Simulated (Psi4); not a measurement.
# TiOF2 (SMILES [O]=[Ti]([F])[F]), step by step

Aim: a geometry optimisation (wB97X-D/STO-3G), then vibrational wavenumbers, then the energy (CCSD(T)/cc-pVDZ), then the vertical excitations (TDA-wB97X-D/STO-3G) of TiOF2. 

Program for the calculation: Psi4 1.11.

## Step 1: The molecule

TiOF2: 4 atoms, total charge 0, spin state singlet. As SMILES, `[O]=[Ti]([F])[F]`. The shape comes from GFN2-xTB, which is rough for such elements, and wasn't checked as a minimum. The run starts from this shape.

Bond lengths: O1–Ti2 1.596 Å, Ti2–F3 1.722 Å, Ti2–F4 1.721 Å. Angles: O1–Ti2–F3 111.7°, O1–Ti2–F4 111.8°, F3–Ti2–F4 113.6°.

## Step 2: A structure relaxation at wB97X-D/STO-3G (density fitting) (run 1)

The input, f2oti.xyz:

```xyz
4
F2OTi
O      0.126060     0.507440     1.465250
Ti    -0.303530    -0.166110     0.083020
F      0.833410    -1.354510    -0.428040
F     -0.655940     1.013190    -1.120230
```

The input, f2oti.py:

```python
import psi4

psi4.set_memory(1600000000)
psi4.set_num_threads(1)
psi4.set_output_file('output.dat', False)

with open('f2oti.xyz') as f:
    atoms = ''.join(f.readlines()[2:])
molecule = psi4.geometry('0 1\n' + atoms + '')

psi4.set_options({
    'basis': 'STO-3G',
    'geom_maxiter': 60,
})

E, wfn = psi4.optimize('wb97x-d', return_wfn=True)
print(f'wb97x-d energy: {E:.10f} Eh')
molecule.save_xyz_file('final.xyz', False)
for k, v in sorted(psi4.core.scalar_variables().items()):
    print(f'{k:45s} {v:18.10f}')
```

Started as:

```console
$ python f2oti.py
```

output.dat:

```text
[...]
  Running in c1 symmetry.
[...]
  Nuclear repulsion =  222.651612069428722
[...]
  Multiplicity = 1
[...]
  Nalpha       = 24
  Nbeta        = 24
[...]
    Number of basis functions: 33
[...]
   @DF-RKS iter   1: -1111.48660701995186   -1.55433e+00   2.11454e-02 ADIIS/DIIS
[...]
   @DF-RKS iter   9: -1111.86712007873848   -2.04636e-12   2.86645e-09 DIIS
[...]
  @DF-RKS Final Energy: -1111.86712007873848
   => Energetics <=
    Nuclear Repulsion Energy =            219.0595006780858967
    One-Electron Energy =               -1967.0104924331326401
    Two-Electron Energy =                 688.0149284906916591
    DFT Exchange-Correlation Energy =     -51.9305015741862306
    Empirical Dispersion Energy =          -0.0005552401971192
    VV10 Nonlocal Energy =                  0.0000000000000000
    Total Energy =                      -1111.8671200787387079
[...]
 Multipole Moments:
 ------------------------------------------------------------------------------------
     Multipole            Electronic (a.u.)      Nuclear  (a.u.)        Total (a.u.)
 ------------------------------------------------------------------------------------
 L = 1.  Multiply by 2.5417464519 to convert [e a0] to [Debye]
 Dipole X            :         -1.1578701            0.3413873           -0.8164828
 Dipole Y            :         -1.2811990            0.5489949           -0.7322041
 Dipole Z            :         -1.8914769            1.1434645           -0.7480124
 Magnitude           :                                                    1.3275126
[...]
  -Total Gradient:
     Atom            X                  Y                   Z
    ------   -----------------  -----------------  -----------------
       1        0.001110870055     0.001104368269     0.001387626856
       2        0.000517748674     0.000801204416     0.001627583268
       3        0.000230879920     0.000600808271     0.001524201426
       4        0.000239335287     0.000587412149     0.001528035199
[...]
    Final optimized geometry and variables:
    Molecular point group: c1
    Full point group: C1
    Geometry (in Angstrom), charge = 0, multiplicity = 1:
    O            0.167427528799     0.561270737575     1.559726836706
    TI          -0.153848330198    -0.074495261210     0.076174564790
    F            0.893474117532    -1.366217936447    -0.394890552692
    F           -0.646152185173     1.081689651760    -1.110504977180
[...]
```

On the terminal:

```text
Optimizer: Optimization complete!
wb97x-d energy: -1111.8671200787 Eh
CURRENT ENERGY                                  -1111.8671200787
CURRENT REFERENCE ENERGY                        -1111.8671200787
DD SOLVATION ENERGY                                 0.0000000000
DFT FUNCTIONAL TOTAL ENERGY                     -1111.8665648385
DFT TOTAL ENERGY                                -1111.8671200787
DFT VV10 ENERGY                                     0.0000000000
DFT XC ENERGY                                     -51.9305015742
DISPERSION CORRECTION ENERGY                       -0.0005552402
GRID ELECTRONS ALPHA                               23.9999609683
GRID ELECTRONS BETA                                23.9999609683
GRID ELECTRONS TOTAL                               47.9999219366
NUCLEAR REPULSION ENERGY                          219.0595006781
ONE-ELECTRON ENERGY                             -1967.0104924331
OPTIMIZATION ITERATIONS                             8.0000000000
PCM POLARIZATION ENERGY                             0.0000000000
PE ENERGY                                           0.0000000000
SCF ITERATION ENERGY                            -1111.8671200787
SCF ITERATIONS                                      9.0000000000
SCF TOTAL ENERGY                                -1111.8671200787
TWO-ELECTRON ENERGY                               688.0149284907
WB97X-D DISPERSION CORRECTION ENERGY               -0.0005552402
XC GRID RADIAL POINTS                              75.0000000000
XC GRID SPHERICAL POINTS                          302.0000000000
XC GRID TOTAL POINTS                            85218.0000000000
```

It took 29 s on 1 thread of Intel Xeon Platinum 8259CL at 2.50GHz (Skylake/Cascade Lake), shared host; peak memory 0.34 GiB.

Step by step:

```tsv
step	energy from the first frame kept (eV)	largest force (eV/Å)
0	0.0000	3.3530
1	-0.0705	1.2538
2	-0.0901	0.3207
3	-0.0972	0.2105
4	-0.1044	0.1276
5	-0.1055	0.1111
6	-0.1058	0.1081
7	-0.1058	0.1076
```

After the run. Bond lengths: O1–Ti2 1.646 Å, Ti2–F3 1.728 Å, Ti2–F4 1.728 Å. Angles: O1–Ti2–F3 114.6°, O1–Ti2–F4 114.6°, F3–Ti2–F4 119.0°.

## Step 3: The harmonic vibrations at wB97X-D/STO-3G (density fitting) (run 2)

The input, f2oti.py:

```python
import psi4

psi4.set_memory('1600 MB')
psi4.set_num_threads(1)
psi4.set_output_file('output.dat', False)

mol = psi4.geometry("""
0 1
O      0.077515     0.499149     1.540132
Ti    -0.243761    -0.136617     0.056580
F      0.803561    -1.428340    -0.414485
F     -0.736065     1.019568    -1.130100
""")

psi4.set_options({
    'basis': 'STO-3G',
    'reference': 'rks',
    't': 400.0,
    'rotational_symmetry_number': 1,
})

e_tot, wfn = psi4.frequency("wb97x-d", return_wfn=True)
print(f'wb97x-d energy: {e_tot:.10f} Eh')
print('wavenumbers / cm^-1:', wfn.frequencies().np.round(1))
```

Started as:

```console
$ python f2oti.py
```

output.dat:

```text
[...]
  Running in c1 symmetry.
[...]
  Nuclear repulsion =  219.059493847304566
[...]
  Multiplicity = 1
[...]
  Nalpha       = 24
  Nbeta        = 24
[...]
    Number of basis functions: 33
[...]
   @DF-RKS iter   1: -1111.46237700673510   -1.60337e+00   2.15762e-02 DIIS/ADIIS
[...]
   @DF-RKS iter  14: -1111.86711997282123   -2.50111e-12   6.54319e-09 DIIS
[...]
    Orbital Energies [Eh]
    ---------------------
    Doubly Occupied:
       1A   -177.400992     2A    -24.520406     3A    -24.520161
       4A    -19.893595     5A    -18.892436     6A    -16.883804
       7A    -16.882124     8A    -16.880925     9A     -2.577844
      10A     -1.704216    11A     -1.701691    12A     -1.695678
      13A     -1.153868    14A     -1.141095    15A     -0.837944
      16A     -0.391703    17A     -0.381369    18A     -0.369405
      19A     -0.363171    20A     -0.360489    21A     -0.333972
      22A     -0.244087    23A     -0.217144    24A     -0.216756
[...]
  @DF-RKS Final Energy: -1111.86711997282123
   => Energetics <=
    Nuclear Repulsion Energy =            219.0517525405333288
    One-Electron Energy =               -1966.9949800600766139
    Two-Electron Energy =                 688.0071231968496477
    DFT Exchange-Correlation Energy =     -51.9304603834711855
    Empirical Dispersion Energy =          -0.0005552666561054
    VV10 Nonlocal Energy =                  0.0000000000000000
    Total Energy =                      -1111.8671199728210013
[...]
  -Total Gradient:
     Atom            X                  Y                   Z
    ------   -----------------  -----------------  -----------------
       1        0.001125425089     0.001091036075     0.001401208753
       2        0.000633864840     0.000566940801     0.001764684292
       3        0.000186440090     0.000668769557     0.001558645555
       4        0.000168408363     0.000739910235     0.001358325427
[...]
  ==> Harmonic Vibrational Analysis <==
[...]
  Freq [cm^-1]                 115.8216            219.6795            324.4182
[...]
  IR activ [km/mol]            59.5385              2.1722              8.3917
[...]
  Freq [cm^-1]                 865.6514           1002.6860           1205.7735
[...]
  IR activ [km/mol]            21.8290             92.6327             97.0669
[...]
  Total E_0, Enthalpy at 0 [K]                                                        -1111.85861332 [Eh]
[...]
  Total H, Enthalpy at  400.00 [K]                                                    -1111.85064191 [Eh]
[...]
  Total G, Gibbs energy at  400.00 [K]                                                -1111.89918021 [Eh]
[...]
```

The script printed:

```text
Warning: used thermodynamics relations inappropriate for low-frequency modes: ['115.8216' '219.6795' '324.4182']
wb97x-d energy: -1111.8671200683 Eh
wavenumbers / cm^-1: [ 115.8  219.7  324.4  865.7 1002.7 1205.8]
```

Wall time 79 s (1 thread of Intel Xeon Platinum 8259CL at 2.50GHz (Skylake/Cascade Lake), shared host); peak memory 0.36 GiB.

## Step 4: A single-point energy at CCSD(T)/cc-pVDZ (run 3)

The input, f2oti.dat:

```
memory 1600 mb

molecule geom {
  0 1
  O      0.077515     0.499149     1.540132
  Ti    -0.243761    -0.136617     0.056580
  F      0.803561    -1.428340    -0.414485
  F     -0.736065     1.019568    -1.130100
}

set {
  basis       cc-pVDZ
  scf_type    pk
  freeze_core true
}

energy("ccsd(t)")
```

Started as:

```console
$ psi4 -i f2oti.dat -o f2oti.out -n 1
```

f2oti.out:

```text
[...]
  Running in c1 symmetry.
[...]
  Nuclear repulsion =  219.059493847304566
[...]
  Multiplicity = 1
[...]
  Nalpha       = 24
  Nbeta        = 24
[...]
    Number of basis functions: 85
[...]
   @RHF iter   1: -1121.80897496202556   -1.52514e+00   1.23543e-02 DIIS/ADIIS
[...]
   @RHF iter  16: -1122.30777266154223   -7.04858e-12   9.55859e-09 DIIS
[...]
    Orbital Energies [Eh]
    ---------------------
    Doubly Occupied:
       1A   -183.522816     2A    -26.303331     3A    -26.303330
       4A    -21.693321     5A    -20.572863     6A    -18.062398
       7A    -18.060419     8A    -18.058511     9A     -3.075869
      10A     -2.014180    11A     -2.013051    12A     -1.988363
      13A     -1.569940    14A     -1.550022    15A     -1.216807
      16A     -0.699289    17A     -0.692135    18A     -0.670687
      19A     -0.667402    20A     -0.658073    21A     -0.646178
      22A     -0.517598    23A     -0.493271    24A     -0.492640
[...]
  @RHF Final Energy: -1122.30777266154223
   => Energetics <=
    Nuclear Repulsion Energy =            219.0594938473045659
    One-Electron Energy =               -1979.6495481018105238
    Two-Electron Energy =                 638.2822815929638409
    Total Energy =                      -1122.3077726615420033
[...]
 Multipole Moments:
 ------------------------------------------------------------------------------------
     Multipole            Electronic (a.u.)      Nuclear  (a.u.)        Total (a.u.)
 ------------------------------------------------------------------------------------
 L = 1.  Multiply by 2.5417464519 to convert [e a0] to [Debye]
 Dipole X            :         -1.4849057            0.3413873           -1.1435184
 Dipole Y            :         -1.4107200            0.5489949           -0.8617251
 Dipole Z            :         -1.6309166            1.1434642           -0.4874524
 Magnitude           :                                                    1.5125522
[...]
      * MP2 total energy                      = -1123.068524143171999
[...]
      * CCSD total energy                     = -1123.024042464101058
[...]
      * CCSD(T) total energy                  = -1123.064525881316058
[...]
```

Wall time 3.3 min (1 thread of Intel Xeon Platinum 8259CL at 2.50GHz (Skylake/Cascade Lake), shared host); peak memory 1.3 GiB.

## Step 5: The excited states at TDA-wB97X-D/STO-3G (density fitting, save jk yes) (run 4)

The input, f2oti.xyz:

```xyz
4
F2OTi
O      0.077515     0.499149     1.540132
Ti    -0.243761    -0.136617     0.056580
F      0.803561    -1.428340    -0.414485
F     -0.736065     1.019568    -1.130100
```

The input, calc.py:

```python
import psi4

psi4.set_memory('1600 MB')
psi4.set_num_threads(1)
psi4.set_output_file('output.dat', False)

with open('f2oti.xyz') as f:
    atoms = ''.join(f.readlines()[2:])
mol = psi4.geometry('0 1\n' + atoms + '')

psi4.set_options({
    'basis': 'STO-3G',
    'reference': 'rks',
    'save_jk': True,
})

from psi4.driver.procrouting.response.scf_response import tdscf_excitations
result, w = psi4.energy("wb97x-d", molecule=mol, return_wfn=True)
states = tdscf_excitations(w, states=4, tda=True)
for k, s in enumerate(states, 1):
    print(f"root {k}: {s['EXCITATION ENERGY'] * 27.211386:.4f} eV  f = {s['OSCILLATOR STRENGTH (LEN)']:.4f}  {s['SYMMETRY']}")
print(f'total energy {result:.8f} hartree = {result * 27.211386:.5f} eV')
for k, v in sorted(psi4.core.scalar_variables().items()):
    print(f'{k:45s} {v:18.10f}')
```

Started as:

```console
$ python calc.py
```

output.dat:

```text
[...]
  Running in c1 symmetry.
[...]
  Nuclear repulsion =  219.059493847304566
[...]
  Multiplicity = 1
[...]
  Nalpha       = 24
  Nbeta        = 24
[...]
    Number of basis functions: 33
[...]
   @DF-RKS iter   1: -1111.46237700246434   -1.60337e+00   2.15762e-02 ADIIS/DIIS
[...]
   @DF-RKS iter  10: -1111.86712006283869   -1.42342e-07   6.58856e-07 DIIS
[...]
    Orbital Energies [Eh]
    ---------------------
    Doubly Occupied:
       1A   -177.400966     2A    -24.520393     3A    -24.520224
       4A    -19.893572     5A    -18.892416     6A    -16.883782
       7A    -16.882102     8A    -16.880902     9A     -2.577831
      10A     -1.704213    11A     -1.701678    12A     -1.695666
      13A     -1.153886    14A     -1.141110    15A     -0.837930
      16A     -0.391726    17A     -0.381390    18A     -0.369425
      19A     -0.363196    20A     -0.360518    21A     -0.333989
      22A     -0.244074    23A     -0.217129    24A     -0.216744
[...]
  @DF-RKS Final Energy: -1111.86712006283869
   => Energetics <=
    Nuclear Repulsion Energy =            219.0594938473045659
    One-Electron Energy =               -1967.0103308981028931
    Two-Electron Energy =                 688.0147716376569633
    DFT Exchange-Correlation Energy =     -51.9304994094748693
    Empirical Dispersion Energy =          -0.0005552402227176
    VV10 Nonlocal Energy =                  0.0000000000000000
    Total Energy =                      -1111.8671200628389215
[...]
 Multipole Moments:
 ------------------------------------------------------------------------------------
     Multipole            Electronic (a.u.)      Nuclear  (a.u.)        Total (a.u.)
 ------------------------------------------------------------------------------------
 L = 1.  Multiply by 2.5417464519 to convert [e a0] to [Debye]
 Dipole X            :         -1.1578632            0.3413873           -0.8164759
 Dipole Y            :         -1.2811931            0.5489949           -0.7321983
 Dipole Z            :         -1.8914704            1.1434642           -0.7480062
 Magnitude           :                                                    1.3275016
[...]
                                    Excitation Energy         Total Energy        Oscillator Strength             Rotatory Strength
[...]
Excited State    1 (1 A):   0.11074 au   411.43 nm f = 0.0029
[...]
Excited State    2 (1 A):   0.11358 au   401.16 nm f = 0.0016
[...]
Excited State    3 (1 A):   0.13208 au   344.98 nm f = 0.0198
[...]
Excited State    4 (1 A):   0.23085 au   197.37 nm f = 0.0076
[...]
```

The script printed:

```text
root 1: 3.0135 eV  f = 0.0029  A
root 2: 3.0907 eV  f = 0.0016  A
root 3: 3.5940 eV  f = 0.0198  A
root 4: 6.2818 eV  f = 0.0076  A
total energy -1111.86712006 hartree = -30255.44538 eV
CURRENT ENERGY                                  -1111.8671200628
CURRENT REFERENCE ENERGY                        -1111.8671200628
DD SOLVATION ENERGY                                 0.0000000000
DFT FUNCTIONAL TOTAL ENERGY                     -1111.8665648226
DFT TOTAL ENERGY                                -1111.8671200628
DFT VV10 ENERGY                                     0.0000000000
DFT XC ENERGY                                     -51.9304994095
DISPERSION CORRECTION ENERGY                       -0.0005552402
GRID ELECTRONS ALPHA                               23.9999609687
GRID ELECTRONS BETA                                23.9999609687
GRID ELECTRONS TOTAL                               47.9999219373
NUCLEAR REPULSION ENERGY                          219.0594938473
ONE-ELECTRON ENERGY                             -1967.0103308981
PCM POLARIZATION ENERGY                             0.0000000000
PE ENERGY                                           0.0000000000
SCF ITERATION ENERGY                            -1111.8671200628
SCF ITERATIONS                                     10.0000000000
SCF TOTAL ENERGY                                -1111.8671200628
TWO-ELECTRON ENERGY                               688.0147716377
WB97X-D DISPERSION CORRECTION ENERGY               -0.0005552402
XC GRID RADIAL POINTS                              75.0000000000
XC GRID SPHERICAL POINTS                          302.0000000000
XC GRID TOTAL POINTS                            85218.0000000000
```

It took 7.5 s on 1 thread of Intel Xeon Platinum 8259CL at 2.50GHz (Skylake/Cascade Lake), shared host; peak memory 0.29 GiB.

The roots found:

```tsv
excited state	energy (eV)	strength	label
1	3.013	0.0029	A 1
2	3.091	0.0016	A 1
3	3.594	0.0198	A 1
4	6.282	0.0076	A 1
```

## Step 6: Outcome

| quantity | value |
| --- | --- |
| run 1, wB97X-D/STO-3G: total energy at the end | -1111.86712 Eh |
| run 1, wB97X-D/STO-3G: dipole moment | 3.37 D |
| run 1, wB97X-D/STO-3G: HOMO energy | -5.90 eV |
| run 1, wB97X-D/STO-3G: LUMO energy | 2.64 eV |
| run 1, wB97X-D/STO-3G: HOMO–LUMO gap | 8.54 eV |
| run 1, wB97X-D/STO-3G: dispersion energy | -1.46 kJ/mol |
| run 2, wB97X-D/STO-3G: lowest harmonic wavenumber | 116 cm⁻¹ |
| run 2, wB97X-D/STO-3G: highest harmonic wavenumber | 1206 cm⁻¹ |
| run 2, wB97X-D/STO-3G: zero-point energy | 22.3 kJ/mol |
| run 2, wB97X-D/STO-3G: ideal-gas entropy at 400 K (symmetry number 1 as used) | 76.1 cal/(mol K) |
| run 3, CCSD(T)/cc-pVDZ: total energy | -1123.06453 Eh |
| run 3, CCSD(T)/cc-pVDZ: HOMO energy (Hartree–Fock orbitals) | -13.41 eV |
| run 3, CCSD(T)/cc-pVDZ: LUMO energy (Hartree–Fock orbitals) | -0.77 eV |
| run 3, CCSD(T)/cc-pVDZ: HOMO–LUMO gap (Hartree–Fock orbitals) | 12.63 eV |
| run 3, CCSD(T)/cc-pVDZ: correlation energy (12 core orbitals frozen) | -756.8 mEh |
| run 3, CCSD(T)/cc-pVDZ: (T) correction | -40.48 mEh |
| run 3, CCSD(T)/cc-pVDZ: T1 diagnostic | 0.033 |
| run 4, TDA-wB97X-D/STO-3G: ground-state or mean-field energy | -1111.86712 Eh |
| run 4, TDA-wB97X-D/STO-3G: dipole moment (wB97X-D Kohn–Sham density) | 3.37 D |
| run 4, TDA-wB97X-D/STO-3G: HOMO energy (wB97X-D Kohn–Sham orbitals) | -5.90 eV |
| run 4, TDA-wB97X-D/STO-3G: LUMO energy (wB97X-D Kohn–Sham orbitals) | 2.64 eV |
| run 4, TDA-wB97X-D/STO-3G: HOMO–LUMO gap (wB97X-D Kohn–Sham orbitals) | 8.54 eV |
| run 4, TDA-wB97X-D/STO-3G: dispersion energy | -1.46 kJ/mol |
| run 4, TDA-wB97X-D/STO-3G: lowest excitation energy | 3.01 eV |

In words: The optimisation (run 1, wB97X-D/STO-3G) took 8 steps and changed the energy by -0.106 eV. All 6 modes are real, so the shape is a minimum at this level. The triples (run 3, CCSD(T)/cc-pVDZ) make up 5.3 % of the correlation energy. The brightest of the 4 transitions from the ground state lies at 3.59 eV (345 nm, f = 0.020); the lowest, at 3.01 eV, has f = 0.003. Excitation energies in a minimal basis are rough. Roots above 5.9 eV lie over the negative of the HOMO energy, where those of Rydberg kind are poorly described; valence roots are less touched.
